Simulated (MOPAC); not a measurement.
# C2H6AlBr (SMILES C[CH2][AlH][Br]): AM1

Aim: the adiabatic ionisation energy of C2H6AlBr at AM1, from 2 runs. 

The results are computed with MOPAC 23.2.5.

1 further run of the same task is left out (it didn't finish).

### 1 The molecule

The species is C2H6AlBr (10 atoms), meant as a singlet with charge 0. SMILES: `C[CH2][AlH][Br]`. All atoms were displaced at random from a relaxed shape. The run starts from this shape.

Bond lengths: C1–C2 1.531 Å, C2–Al3 1.969 Å, Al3–Br4 2.248 Å, C1–H5 1.105 Å, C1–H6 1.083 Å, C1–H7 1.094 Å, C2–H8 1.086 Å, C2–H9 1.088 Å, Al3–H10 1.607 Å. Some angles: C1–C2–Al3 116.6°, C2–Al3–Br4 119.9°, C1–C2–H8 110.2°, C1–C2–H9 110.6°, Al3–C2–H8 107.6°, Al3–C2–H9 105.9°, C2–C1–H5 111.8°, C2–C1–H6 111.9°, C2–C1–H7 110.8°, C2–Al3–H10 122.6°.

### 2 A structure relaxation at AM1

File input.mop:

```
AM1 GRADIENTS DISP PRECISE CYCLES=300 CHARGE=0 GNORM=0.02 AUX(PRECISION=6) T=10M THREADS=1
C2H6AlBr

C     -1.019837     0.803205     0.249730
C      0.062823    -0.182412     0.698365
Al     1.244358    -0.892272    -0.707395
Br     0.962351    -0.246452    -2.841719
H     -1.684525     0.363357    -0.514898
H     -1.639168     1.128444     1.076941
H     -0.572882     1.682547    -0.224484
H      0.692617     0.271976     1.457856
H     -0.384913    -1.050661     1.176782
H      2.449166    -1.908125    -0.394640
```

On the command line:

```sh
mopac input.mop
```

input.out:

```text
MOPAC v23.2.5
AM1 CALCULATION RESULTS

 *  AM1        - The AM1 Hamiltonian to be used
 *
 *
 *
 *                 CHARGE ON SYSTEM = 0
 *
 *
 *
 *  PRECISE    - TIGHTER CRITERIA TO BE USED
 *  THREADS=1  - MULTI-THREADING NOT USED
 *  CYCLES=    - DO A MAXIMUM OF 300 STEPS
 *  GNORM      - EXIT WHEN GRADIENT NORM DROPS BELOW 0.020
 *  AUX        - OUTPUT AUXILIARY INFORMATION
 *  GRADIENTS  - ALL GRADIENTS TO BE PRINTED
 *  DISP       - PRINT DISPERSION AND HYDROGEN BOND ENERGIES
AM1 GRADIENTS DISP PRECISE CYCLES=300 CHARGE=0 GNORM=0.02 AUX(PRECISION=6) T=10M THREADS=1
 C2H6AlBr

   ATOM   CHEMICAL          X               Y               Z
  NUMBER   SYMBOL      (ANGSTROMS)     (ANGSTROMS)     (ANGSTROMS)

     1       C         -1.01983700  *   0.80320500  *   0.24973000  *
     2       C          0.06282300  *  -0.18241200  *   0.69836500  *
     3      Al          1.24435800  *  -0.89227200  *  -0.70739500  *
     4      Br          0.96235100  *  -0.24645200  *  -2.84171900  *
     5       H         -1.68452500  *   0.36335700  *  -0.51489800  *
     6       H         -1.63916800  *   1.12844400  *   1.07694100  *
     7       H         -0.57288200  *   1.68254700  *  -0.22448400  *
     8       H          0.69261700  *   0.27197600  *   1.45785600  *
     9       H         -0.38491300  *  -1.05066100  *   1.17678200  *
    10       H          2.44916600  *  -1.90812500  *  -0.39464000  *

          CARTESIAN COORDINATES

    NO.       ATOM           X           Y           Z

     1         C         -1.0198      0.8032      0.2497
     2         C          0.0628     -0.1824      0.6984
     3        Al          1.2444     -0.8923     -0.7074
     4        Br          0.9624     -0.2465     -2.8417
     5         H         -1.6845      0.3634     -0.5149
     6         H         -1.6392      1.1284      1.0769
     7         H         -0.5729      1.6825     -0.2245
     8         H          0.6926      0.2720      1.4579
     9         H         -0.3849     -1.0507      1.1768
    10         H          2.4492     -1.9081     -0.3946

           Empirical Formula: C2 H6 Al Br  =    10 atoms

      MOLECULAR POINT GROUP   :   Cs

      RHF CALCULATION, NO. OF DOUBLY OCCUPIED LEVELS = 12

          Geometry optimization using EF

          DIAGONAL MATRIX USED AS START HESSIAN

 CYCLE:     1 TIME:   0.008 TIME LEFT: 10.00M  GRAD.:   113.681 HEAT: -32.28364
 CYCLE:     2 TIME:   0.000 TIME LEFT: 10.00M  GRAD.:   147.889 HEAT: -33.94903
 CYCLE:     3 TIME:   0.000 TIME LEFT: 10.00M  GRAD.:   103.166 HEAT: -38.82931
 CYCLE:     4 TIME:   0.008 TIME LEFT: 10.00M  GRAD.:    51.300 HEAT: -43.23941
 CYCLE:     5 TIME:   0.000 TIME LEFT: 10.00M  GRAD.:    40.350 HEAT: -44.06399
 CYCLE:     6 TIME:   0.008 TIME LEFT: 10.00M  GRAD.:    31.412 HEAT: -45.01699
 CYCLE:     7 TIME:   0.000 TIME LEFT: 10.00M  GRAD.:    18.198 HEAT: -45.63812
 CYCLE:     8 TIME:   0.000 TIME LEFT: 10.00M  GRAD.:    25.582 HEAT: -45.85690
 CYCLE:     9 TIME:   0.008 TIME LEFT: 10.00M  GRAD.:    11.380 HEAT: -46.15030
 CYCLE:    10 TIME:   0.000 TIME LEFT: 10.00M  GRAD.:     9.309 HEAT: -46.21482
 CYCLE:    11 TIME:   0.000 TIME LEFT: 10.00M  GRAD.:     6.230 HEAT: -46.27394
 CYCLE:    12 TIME:   0.008 TIME LEFT: 10.00M  GRAD.:     4.936 HEAT: -46.30953
 CYCLE:    13 TIME:   0.000 TIME LEFT: 10.00M  GRAD.:     2.855 HEAT: -46.33296
 CYCLE:    14 TIME:   0.000 TIME LEFT: 10.00M  GRAD.:     2.796 HEAT: -46.34502
 CYCLE:    15 TIME:   0.000 TIME LEFT: 10.00M  GRAD.:     2.187 HEAT: -46.35828
 CYCLE:    16 TIME:   0.008 TIME LEFT: 10.00M  GRAD.:     1.431 HEAT: -46.36494
 CYCLE:    17 TIME:   0.000 TIME LEFT: 10.00M  GRAD.:     1.233 HEAT: -46.36978
 CYCLE:    18 TIME:   0.000 TIME LEFT: 10.00M  GRAD.:     1.290 HEAT: -46.37350
 CYCLE:    19 TIME:   0.008 TIME LEFT: 10.00M  GRAD.:     1.359 HEAT: -46.37856
 CYCLE:    20 TIME:   0.000 TIME LEFT: 10.00M  GRAD.:     1.383 HEAT: -46.38395
 CYCLE:    21 TIME:   0.008 TIME LEFT: 10.00M  GRAD.:     1.368 HEAT: -46.39032
 CYCLE:    22 TIME:   0.000 TIME LEFT: 10.00M  GRAD.:     1.217 HEAT: -46.39546
 CYCLE:    23 TIME:   0.000 TIME LEFT: 10.00M  GRAD.:     0.957 HEAT: -46.39845
 CYCLE:    24 TIME:   0.008 TIME LEFT: 10.00M  GRAD.:     0.711 HEAT: -46.39992
 CYCLE:    25 TIME:   0.000 TIME LEFT: 10.00M  GRAD.:     0.509 HEAT: -46.40123
 CYCLE:    26 TIME:   0.000 TIME LEFT: 10.00M  GRAD.:     0.398 HEAT: -46.40184
 CYCLE:    27 TIME:   0.008 TIME LEFT: 10.00M  GRAD.:     0.414 HEAT: -46.40252
 CYCLE:    28 TIME:   0.000 TIME LEFT: 10.00M  GRAD.:     0.285 HEAT: -46.40271
 CYCLE:    29 TIME:   0.000 TIME LEFT: 10.00M  GRAD.:     0.170 HEAT: -46.40295
 CYCLE:    30 TIME:   0.008 TIME LEFT: 10.00M  GRAD.:     0.159 HEAT: -46.40305
 CYCLE:    31 TIME:   0.000 TIME LEFT: 10.00M  GRAD.:     0.117 HEAT: -46.40315
 CYCLE:    32 TIME:   0.000 TIME LEFT: 10.00M  GRAD.:     0.081 HEAT: -46.40318
 CYCLE:    33 TIME:   0.008 TIME LEFT: 10.00M  GRAD.:     0.047 HEAT: -46.40319
 CYCLE:    34 TIME:   0.000 TIME LEFT: 10.00M  GRAD.:     0.044 HEAT: -46.40319
 CYCLE:    35 TIME:   0.000 TIME LEFT: 10.00M  GRAD.:     0.043 HEAT: -46.40320
 CYCLE:    36 TIME:   0.000 TIME LEFT: 10.00M  GRAD.:     0.039 HEAT: -46.40321
 CYCLE:    37 TIME:   0.008 TIME LEFT: 10.00M  GRAD.:     0.094 HEAT: -46.40321
 CYCLE:    38 TIME:   0.000 TIME LEFT: 10.00M  GRAD.:     0.050 HEAT: -46.40322
 CYCLE:    39 TIME:   0.000 TIME LEFT: 10.00M  GRAD.:     0.039 HEAT: -46.40323
 CYCLE:    40 TIME:   0.000 TIME LEFT: 10.00M  GRAD.:     0.045 HEAT: -46.40324
 CYCLE:    41 TIME:   0.008 TIME LEFT: 10.00M  GRAD.:     0.214 HEAT: -46.40319
 CYCLE:    42 TIME:   0.000 TIME LEFT: 10.00M  GRAD.:     0.102 HEAT: -46.40330
 CYCLE:    43 TIME:   0.000 TIME LEFT: 10.00M  GRAD.:     0.049 HEAT: -46.40333
 CYCLE:    44 TIME:   0.008 TIME LEFT: 10.00M  GRAD.:     0.041 HEAT: -46.40336
 CYCLE:    45 TIME:   0.000 TIME LEFT: 10.00M  GRAD.:     0.048 HEAT: -46.40338
 CYCLE:    46 TIME:   0.000 TIME LEFT: 10.00M  GRAD.:     0.039 HEAT: -46.40338
 CYCLE:    47 TIME:   0.000 TIME LEFT: 10.00M  GRAD.:     0.029 HEAT: -46.40338
 CYCLE:    48 TIME:   0.008 TIME LEFT: 10.00M  GRAD.:     0.013 HEAT: -46.40338

     GRADIENT =  0.01296 IS LESS THAN CUTOFF =  0.02000

 -------------------------------------------------------------------------------
 AM1 GRADIENTS DISP PRECISE CYCLES=300 CHARGE=0 GNORM=0.02 AUX(PRECISION=6) T=10M THREADS=1
 C2H6AlBr

     GEOMETRY OPTIMISED USING EIGENVECTOR FOLLOWING (EF).
     SCF FIELD WAS ACHIEVED

                              AM1 CALCULATION

          FINAL HEAT OF FORMATION =        -46.40338 KCAL/MOL =    -194.15176 KJ/MOL

          TOTAL ENERGY            =     -17151.07737 KCAL/MOL = ELECTRONIC ENERGY + CORE-CORE REPULSION
          ENERGY OF ATOMS         =      17104.67398 KCAL/MOL
                              SUM =        -46.40338 KCAL/MOL
          DISPERSION ENERGY       =          0.00000 KCAL/MOL
                              SUM =        -46.40338 KCAL/MOL = FINAL HEAT OF FORMATION

          TOTAL ENERGY            =       -743.74111 EV
          ELECTRONIC ENERGY       =      -2002.93552 EV
          CORE-CORE REPULSION     =       1259.19441 EV
          COSMO AREA              =        131.86 SQUARE ANGSTROMS
          COSMO VOLUME            =        125.94 CUBIC ANGSTROMS

          GRADIENT NORM           =          0.01296          =       0.00410 PER ATOM
          IONIZATION POTENTIAL    =         10.372286 EV
          HOMO LUMO ENERGIES (EV) =        -10.372 -1.278
          NO. OF FILLED LEVELS    =         12
          MOLECULAR WEIGHT        =        136.9549         POINT GROUP:  Cs

          MOLECULAR DIMENSIONS (Angstroms)

            Atom       Atom       Distance
            H    10    H     6     4.95641
           Br     4    H     8     3.95122
            H     9    H     7     2.29090

          SCF CALCULATIONS        =         51

          WALL-CLOCK TIME         =      0.133 SECONDS
          COMPUTATION TIME        =      0.076 SECONDS

       FINAL  POINT  AND  DERIVATIVES

   PARAMETER     ATOM    TYPE            VALUE        GRADIENT
      1          1  C    CARTESIAN X    -0.932710      0.001627  KCAL/ANGSTROM
      2          1  C    CARTESIAN Y     0.749087      0.000799  KCAL/ANGSTROM
      3          1  C    CARTESIAN Z     0.170948      0.000226  KCAL/ANGSTROM
      4          2  C    CARTESIAN X     0.114298      0.001209  KCAL/ANGSTROM
      5          2  C    CARTESIAN Y    -0.223084     -0.000708  KCAL/ANGSTROM
      6          2  C    CARTESIAN Z     0.628928      0.000333  KCAL/ANGSTROM
      7          3 Al    CARTESIAN X     1.188065      0.002212  KCAL/ANGSTROM
      8          3 Al    CARTESIAN Y    -0.845471      0.000754  KCAL/ANGSTROM
      9          3 Al    CARTESIAN Z    -0.633718     -0.000023  KCAL/ANGSTROM
     10          4 Br    CARTESIAN X     0.929933     -0.005748  KCAL/ANGSTROM
     11          4 Br    CARTESIAN Y    -0.231432     -0.004525  KCAL/ANGSTROM
     12          4 Br    CARTESIAN Z    -2.804317     -0.001125  KCAL/ANGSTROM
     13          5  H    CARTESIAN X    -1.612360      0.004485  KCAL/ANGSTROM
     14          5  H    CARTESIAN Y     0.287563      0.002184  KCAL/ANGSTROM
     15          5  H    CARTESIAN Z    -0.587062     -0.001009  KCAL/ANGSTROM
     16          6  H    CARTESIAN X    -1.562223     -0.003906  KCAL/ANGSTROM
     17          6  H    CARTESIAN Y     1.082317     -0.002564  KCAL/ANGSTROM
     18          6  H    CARTESIAN Z     1.034526     -0.000917  KCAL/ANGSTROM
     19          7  H    CARTESIAN X    -0.470571      0.002731  KCAL/ANGSTROM
     20          7  H    CARTESIAN Y     1.659600      0.002196  KCAL/ANGSTROM
     21          7  H    CARTESIAN Z    -0.283930      0.002178  KCAL/ANGSTROM
     22          8  H    CARTESIAN X     0.741640     -0.001695  KCAL/ANGSTROM
     23          8  H    CARTESIAN Y     0.262356     -0.001703  KCAL/ANGSTROM
     24          8  H    CARTESIAN Z     1.431486     -0.000352  KCAL/ANGSTROM
     25          9  H    CARTESIAN X    -0.390603     -0.003824  KCAL/ANGSTROM
     26          9  H    CARTESIAN Y    -1.096656      0.001054  KCAL/ANGSTROM
     27          9  H    CARTESIAN Z     1.134900      0.000329  KCAL/ANGSTROM
     28         10  H    CARTESIAN X     2.255849      0.002908  KCAL/ANGSTROM
     29         10  H    CARTESIAN Y    -1.756306      0.002513  KCAL/ANGSTROM
     30         10  H    CARTESIAN Z    -0.354921      0.000360  KCAL/ANGSTROM

   ATOM   CHEMICAL          X               Y               Z
  NUMBER   SYMBOL      (ANGSTROMS)     (ANGSTROMS)     (ANGSTROMS)

     1       C         -0.93270975  *   0.74908686  *   0.17094755  *
     2       C          0.11429790  *  -0.22308354  *   0.62892784  *
     3      Al          1.18806455  *  -0.84547114  *  -0.63371819  *
     4      Br          0.92993310  *  -0.23143165  *  -2.80431682  *
     5       H         -1.61235954  *   0.28756343  *  -0.58706181  *
     6       H         -1.56222318  *   1.08231732  *   1.03452568  *
     7       H         -0.47057080  *   1.65959994  *  -0.28392956  *
     8       H          0.74164021  *   0.26235554  *   1.43148583  *
     9       H         -0.39060281  *  -1.09665570  *   1.13490043  *
    10       H          2.25584911  *  -1.75630590  *  -0.35492149  *

                             CARTESIAN COORDINATES

   1    C       -0.932709752     0.749086865     0.170947548
   2    C        0.114297899    -0.223083542     0.628927841
   3   Al        1.188064550    -0.845471141    -0.633718191
   4   Br        0.929933103    -0.231431645    -2.804316820
   5    H       -1.612359545     0.287563425    -0.587061814
   6    H       -1.562223184     1.082317319     1.034525683
   7    H       -0.470570802     1.659599938    -0.283929555
   8    H        0.741640207     0.262355541     1.431485831
   9    H       -0.390602808    -1.096655700     1.134900432
  10    H        2.255849110    -1.756305897    -0.354921493

           Empirical Formula: C2 H6 Al Br  =    10 atoms

      MOLECULAR POINT GROUP   :   Cs

                  EIGENVALUES
 -33.61646 -30.47803 -23.70537 -15.55902 -15.24573 -14.38886 -13.30786 -12.01336
 -11.83615 -11.24011 -11.10173 -10.37229  -1.27820  -0.16961   1.64209   2.42414
   3.73021   4.17821   4.49214   4.73235   4.80815   5.02916

              NET ATOMIC CHARGES AND DIPOLE CONTRIBUTIONS

  ATOM NO.   TYPE          CHARGE      No. of ELECS.   s-Pop       p-Pop
    1          C          -0.198393        4.1984     1.21921     2.97918
    2          C          -0.348122        4.3481     1.23006     3.11806
    3         Al           0.383562        2.6164     1.03052     1.58592
    4         Br          -0.192990        7.1930     1.95953     5.23346
    5          H           0.075424        0.9246     0.92458
    6          H           0.069881        0.9301     0.93012
    7          H           0.074698        0.9253     0.92530
    8          H           0.102689        0.8973     0.89731
    9          H           0.103028        0.8970     0.89697
   10          H          -0.069776        1.0698     1.06978
 DIPOLE           X         Y         Z       TOTAL
 POINT-CHG.     0.164    -0.446     1.637     1.704
 HYBRID        -0.404     0.214     0.576     0.736
 SUM           -0.240    -0.231     2.213     2.238

          ATOMIC ORBITAL ELECTRON POPULATIONS

     Atom    s        px        py        pz
    1  C   1.21921   0.98053   0.98761   1.01104
    2  C   1.23006   1.03415   1.01482   1.06909
    3 Al   1.03052   0.54548   0.41507   0.62537
    4 Br   1.95953   1.94111   1.88496   1.40739
    5  H   0.92458
    6  H   0.93012
    7  H   0.92530
    8  H   0.89731
    9  H   0.89697
   10  H   1.06978

 *                    *
 * JOB ENDED NORMALLY *
 *                    *

 TOTAL JOB TIME:             0.14 SECONDS

 == MOPAC DONE ==
```

Run time: 0.16 s. Hardware: 1 thread of Intel Xeon Platinum 8488C (Sapphire Rapids), shared host.

The path in brief:

| step | energy from the first frame kept (eV) | largest force (eV/Å) |
| --- | --- | --- |
| 0 | 0.0000 | 2.5192 |
| 2 | -0.2838 | 2.3120 |
| 4 | -0.5108 | 0.8995 |
| 6 | -0.5791 | 0.4031 |
| 8 | -0.6013 | 0.3314 |
| 10 | -0.6067 | 0.1610 |
| 12 | -0.6092 | 0.0605 |
| 14 | -0.6103 | 0.0420 |
| 16 | -0.6108 | 0.0304 |
| 18 | -0.6112 | 0.0323 |
| 20 | -0.6117 | 0.0261 |
| 22 | -0.6121 | 0.0276 |
| 24 | -0.6122 | 0.0116 |
| 26 | -0.6123 | 0.0105 |
| 28 | -0.6123 | 0.0040 |
| 30 | -0.6123 | 0.0026 |
| 32 | -0.6123 | 0.0012 |
| 34 | -0.6123 | 0.0008 |
| 36 | -0.6123 | 0.0021 |
| 38 | -0.6123 | 0.0007 |
| 40 | -0.6123 | 0.0045 |
| 42 | -0.6123 | 0.0012 |
| 44 | -0.6123 | 0.0012 |
| 46 | -0.6123 | 0.0006 |
| 47 | -0.6123 | 0.0003 |

After the run. Bond lengths: C1–C2 1.500 Å, C2–Al3 1.770 Å, Al3–Br4 2.271 Å, C1–H5 1.118 Å, C1–H6 1.119 Å, C1–H7 1.118 Å, C2–H8 1.128 Å, C2–H9 1.129 Å, Al3–H10 1.431 Å. Some angles: C1–C2–Al3 115.7°, C2–Al3–Br4 121.2°, C1–C2–H8 109.0°, C1–C2–H9 109.0°, Al3–C2–H8 108.7°, Al3–C2–H9 108.6°, C2–C1–H5 111.3°, C2–C1–H6 110.5°, C2–C1–H7 111.3°, C2–Al3–H10 122.5°.

### 3 The doublet cation: a geometry optimisation at AM1

File mol.mop:

```
AM1 DISP DOUBLET GNORM=0.05 CHARGE=1 CYCLES=300 THREADS=1 AUX(PRECISION=6)
optimise of C2H6AlBr

C -0.932710 1 0.749087 1 0.170948 1
C 0.114298 1 -0.223084 1 0.628928 1
Al 1.188065 1 -0.845471 1 -0.633718 1
Br 0.929933 1 -0.231432 1 -2.804317 1
H -1.612360 1 0.287563 1 -0.587062 1
H -1.562223 1 1.082317 1 1.034526 1
H -0.470571 1 1.659600 1 -0.283930 1
H 0.741640 1 0.262356 1 1.431486 1
H -0.390603 1 -1.096656 1 1.134900 1
H 2.255849 1 -1.756306 1 -0.354921 1
```

On the command line:

```sh
mopac mol.mop
```

mol.out (excerpt; [...] marks lines left out):

```text
MOPAC v23.2.5
AM1 CALCULATION RESULTS
[...]
 *  GNORM      - EXIT WHEN GRADIENT NORM DROPS BELOW 0.050
[...]
           Empirical Formula: C2 H6 Al Br  =    10 atoms
      MOLECULAR POINT GROUP   :   Cs
[...]
 CYCLE:     1 TIME:   0.008 TIME LEFT:  2.00D  GRAD.:    69.492 HEAT:  182.8190
[...]
 CYCLE:    47 TIME:   0.008 TIME LEFT:  2.00D  GRAD.:     0.037 HEAT:  176.5697
[...]
     SCF FIELD WAS ACHIEVED
[...]
                              SUM =        176.56967 KCAL/MOL = FINAL HEAT OF FORMATION
          TOTAL ENERGY            =       -734.07208 EV
          ELECTRONIC ENERGY       =      -1990.73118 EV
          CORE-CORE REPULSION     =       1256.65910 EV
          COSMO AREA              =        132.94 SQUARE ANGSTROMS
          COSMO VOLUME            =        127.73 CUBIC ANGSTROMS
          GRADIENT NORM           =          0.03699          =       0.01170 PER ATOM
          IONIZATION POTENTIAL    =         15.568720 EV
          ALPHA SOMO LUMO (EV)    =        -15.577 -6.293
          BETA  SOMO LUMO (EV)    =        -15.569 -8.513
          NO. OF ALPHA ELECTRONS  =         12
          NO. OF BETA  ELECTRONS  =         11
          MOLECULAR WEIGHT        =        136.9549         POINT GROUP:  Cs
[...]
              NET ATOMIC CHARGES AND DIPOLE CONTRIBUTIONS
  ATOM NO.   TYPE          CHARGE      No. of ELECS.   s-Pop       p-Pop
    1          C          -0.220841        4.2208     1.22127     2.99957
    2          C          -0.419219        4.4192     1.23759     3.18163
    3         Al           0.749889        2.2501     1.06220     1.18792
    4         Br           0.313225        6.6868     1.97697     4.70981
    5          H           0.080309        0.9197     0.91969
    6          H           0.127611        0.8724     0.87239
    7          H           0.080284        0.9197     0.91972
    8          H           0.160110        0.8399     0.83989
    9          H           0.160114        0.8399     0.83989
   10          H          -0.031482        1.0315     1.03148
 DIPOLE           X         Y         Z       TOTAL
 POINT-CHG.     1.322    -1.650     2.863     3.559
 HYBRID        -0.449     0.335     0.196     0.593
 SUM            0.874    -1.315     3.059     3.442
[...]
                    (S**2)  =    0.752965
[...]
 * JOB ENDED NORMALLY *
[...]
```

Run time: 0.16 s. Hardware: 1 thread of Intel Xeon Platinum 8488C (Sapphire Rapids), shared host.

Step by step:

| step | energy from the first frame kept (eV) | largest force (eV/Å) |
| --- | --- | --- |
| 0 | 0.0000 | 2.4423 |
| 2 | -0.1681 | 0.7614 |
| 4 | -0.2098 | 0.4892 |
| 6 | -0.2416 | 0.4072 |
| 8 | -0.2613 | 0.2453 |
| 10 | -0.2650 | 0.1359 |
| 12 | -0.2665 | 0.0753 |
| 14 | -0.2679 | 0.0501 |
| 16 | -0.2690 | 0.0506 |
| 18 | -0.2697 | 0.0359 |
| 20 | -0.2700 | 0.0173 |
| 22 | -0.2702 | 0.0130 |
| 24 | -0.2704 | 0.0180 |
| 26 | -0.2706 | 0.0111 |
| 28 | -0.2707 | 0.0150 |
| 30 | -0.2708 | 0.0054 |
| 32 | -0.2708 | 0.0384 |
| 34 | -0.2709 | 0.0037 |
| 36 | -0.2710 | 0.0059 |
| 38 | -0.2710 | 0.0036 |
| 40 | -0.2710 | 0.0028 |
| 42 | -0.2710 | 0.0026 |
| 44 | -0.2710 | 0.0016 |
| 46 | -0.2710 | 0.0010 |

After the run. Bond lengths: C1–C2 1.504 Å, C2–Al3 1.736 Å, Al3–Br4 2.444 Å, C1–H5 1.118 Å, C1–H6 1.122 Å, C1–H7 1.118 Å, C2–H8 1.136 Å, C2–H9 1.136 Å, Al3–H10 1.421 Å. Some angles: C1–C2–Al3 116.8°, C2–Al3–Br4 114.5°, C1–C2–H8 108.5°, C1–C2–H9 108.5°, Al3–C2–H8 108.9°, Al3–C2–H9 108.9°, C2–C1–H5 111.7°, C2–C1–H6 109.9°, C2–C1–H7 111.7°, C2–Al3–H10 146.5°.

### 4 Results

Level: AM1.

| quantity | value |
| --- | --- |
| run 1, AM1: total energy at the end | -27.33198 Eh |
| run 1, AM1: dipole moment | 2.24 D |
| run 1, AM1: HOMO energy | -10.37 eV |
| run 1, AM1: LUMO energy | -1.28 eV |
| run 1, AM1: HOMO–LUMO gap | 9.09 eV |
| run 1, AM1: heat of formation | -46.4 kcal/mol |
| doublet cation: total energy at the end | -26.97665 Eh |
| doublet cation: HOMO energy (over α and β) | -15.57 eV |
| doublet cation: LUMO energy (over α and β) | -8.51 eV |
| doublet cation: heat of formation | 176.6 kcal/mol |
| doublet cation: ⟨S²⟩ | 0.753 |
| adiabatic ionisation energy (to the doublet cation, no zero-point term) | 9.669 eV |

What this shows: The adiabatic ionisation energy (to the doublet cation, no zero-point term) is 9.67 eV (933 kJ/mol). The optimisation (run 1, AM1) took 47 steps and changed the energy by -0.612 eV. The optimisation (doublet cation) took 46 steps and changed the energy by -0.271 eV.
